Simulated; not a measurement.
# SiF2 (SMILES F[Si]F): CCSD/def2-TZVP

Aim: the electronic atomisation energy of SiF2 at CCSD/def2-TZVP, from 3 runs. 

The results are computed with an electronic-structure code.

32 further runs of the same task are left out: 32 set aside as unsound or not needed.

### Step 1. The system as given

SiF2 has 3 atoms, charge 0, and is taken as a singlet. SMILES: `F[Si]F`. The shape is that of a PBE0-D4/def2-TZVP optimisation.

Bond lengths: F1–Si2 1.602 Å, Si2–F3 1.602 Å. Angles: F1–Si2–F3 100.6°.

### Step 2. A single-point energy at CCSD/def2-TZVP

molecule.yaml reads:

```yaml
crystal:
  periodic: [false, false, false]
  atoms:
    - {symbol: F, position_ang: [0.166300, 1.246800, 0.229400]}
    - {symbol: Si, position_ang: [-0.594900, -0.046400, -0.330100]}
    - {symbol: F, position_ang: [0.428600, -1.200400, 0.100700]}
basis:
  gaussian: {orbitals: def2-TZVP}
scf: {omitted_lower_state_checks: [cluster_reference, increment]}
accuracy: high
correlation: {method: ccsd, frozen_orbitals: {F: 1, Si: 5}}
```

Run with:

```sh
$ dft run molecule.yaml --threads 1 --pin off --max-ram 3480MiB --events-out events.jsonl --progress --plain --runs-dir runs
```

Output, shortened:

```text
Warning: RAYON_NUM_THREADS=1 ignored (pool sized by the plan → 1); use --threads N
Functional definition: HF
  name "HF"
[...]
1509 factors; integrals over basis functions are off by at most 3.8e-9 eV
[...]
mean field -13279.45405637 eV, -488.0109354343 hartree, gradient 5.1e-8 eV, S^2 0.000000; 0 other end points of the search recorded, 0 dependent functions left out
7 core orbitals not correlated: weight in the atoms' cores, before any rotation towards them, 1.000 or more for the frozen orbitals, at most 0.000 for the correlated occupied ones
reference -13279.45405637 eV, -488.0109354343 hartree; 9, 9 occupied and 83, 83 virtual orbitals, 1509 factors
second order -16.21203261 eV of doubles, -0.00000000 eV of singles
cycle   1  -15.98796052 eV  change    2.2e-1 eV  update   9.7e-2
[...]
cycle  20  -16.45148440 eV  change   2.5e-10 eV  update   1.0e-9
Total energy: -13295.90554077 eV, -488.6155163350 hartree
Checks for a lower state left out: cluster_reference, increment
```

It took 7.8 s on 1 thread of Arm Neoverse V1, shared host; peak memory 0.52 GiB.

### Step 3. The F atom, same level

molecule.yaml reads:

```yaml
crystal:
  periodic: [false, false, false]
  atoms:
    - {symbol: F, position_ang: [0.000000, 0.000000, 0.000000]}
basis:
  gaussian:
    orbitals: def2-TZVP
correlation:
  method: ccsd
  frozen_orbitals: {F: 1}
magnetization:
  spin_polarized: true
  initial_magnetization: 1
scf:
  omitted_lower_state_checks: [cluster_reference, increment]
accuracy: high
```

Run the same way, it converges to -99.62162 Eh (log not shown).

### Step 4. The Si atom, same level

input.yaml reads:

```yaml
crystal:
  periodic: [false, false, false]
  atoms:
    - {symbol: Si, position_ang: [0.000000, 0.000000, 0.000000]}
basis:
  gaussian: {orbitals: def2-TZVP}
magnetization: {spin_polarized: true, initial_magnetization: 2}
correlation: {method: ccsd, frozen_orbitals: {Si: 5}}
accuracy: high
scf: {omitted_lower_state_checks: [cluster_reference, increment]}
```

Run with:

```sh
$ dft run input.yaml --threads 1 --pin off --max-ram 3480MiB --events-out events.jsonl --progress --plain --runs-dir runs
```

Output, shortened:

```text
Warning: RAYON_NUM_THREADS=1 ignored (pool sized by the plan → 1); use --threads N
Functional definition: HF
  name "HF"
[...]
365 factors; integrals over basis functions are off by at most 3.6e-9 eV
[...]
mean field -7860.03050919 eV, -288.8507934926 hartree, gradient 6.5e-8 eV, S^2 2.015098; 5 other end points of the search recorded, 0 dependent functions left out
5 core orbitals not correlated: weight in the atoms' cores, before any rotation towards them, 1.000 or more for the frozen orbitals, at most 0.000 for the correlated occupied ones
reference -7860.03050919 eV, -288.8507934926 hartree; 3, 1 occupied and 29, 31 virtual orbitals, 365 factors
second order -1.49425926 eV of doubles, -0.00000000 eV of singles
cycle   1  -1.83926226 eV  change   -3.5e-1 eV  update   5.6e-2
[...]
cycle  17  -2.00085390 eV  change  -1.3e-10 eV  update  1.9e-10
Total energy: -7862.03136309 eV, -288.9243235173 hartree
Checks for a lower state left out: cluster_reference, increment
```

It took 0.54 s on 1 thread of Arm Neoverse V1, shared host; peak memory 0.09 GiB.

### Step 5. What came out

At CCSD/def2-TZVP, 7 core orbitals frozen:

| quantity | value |
| --- | --- |
| molecule: total energy | -488.61552 Eh |
| molecule: correlation energy (7 core orbitals frozen) | -604.6 mEh |
| molecule: T1 diagnostic | 0.015 |
| F atom: total energy | -99.62162 Eh |
| F atom: correlation energy (1 core orbital frozen) | -209.8 mEh |
| F atom: ⟨S²⟩ of the reference determinant | 0.754 |
| F atom: T1 diagnostic | 0.006 |
| Si atom: total energy | -288.92432 Eh |
| Si atom: correlation energy (5 core orbitals frozen) | -73.5 mEh |
| Si atom: ⟨S²⟩ of the reference determinant | 2.015 |
| Si atom: T1 diagnostic | 0.012 |
| electronic atomisation energy | 12.189 eV |

What this shows: Taking the molecule apart into free atoms costs 12.19 eV (1176 kJ/mol), before zero-point energy and without spin-orbit coupling.
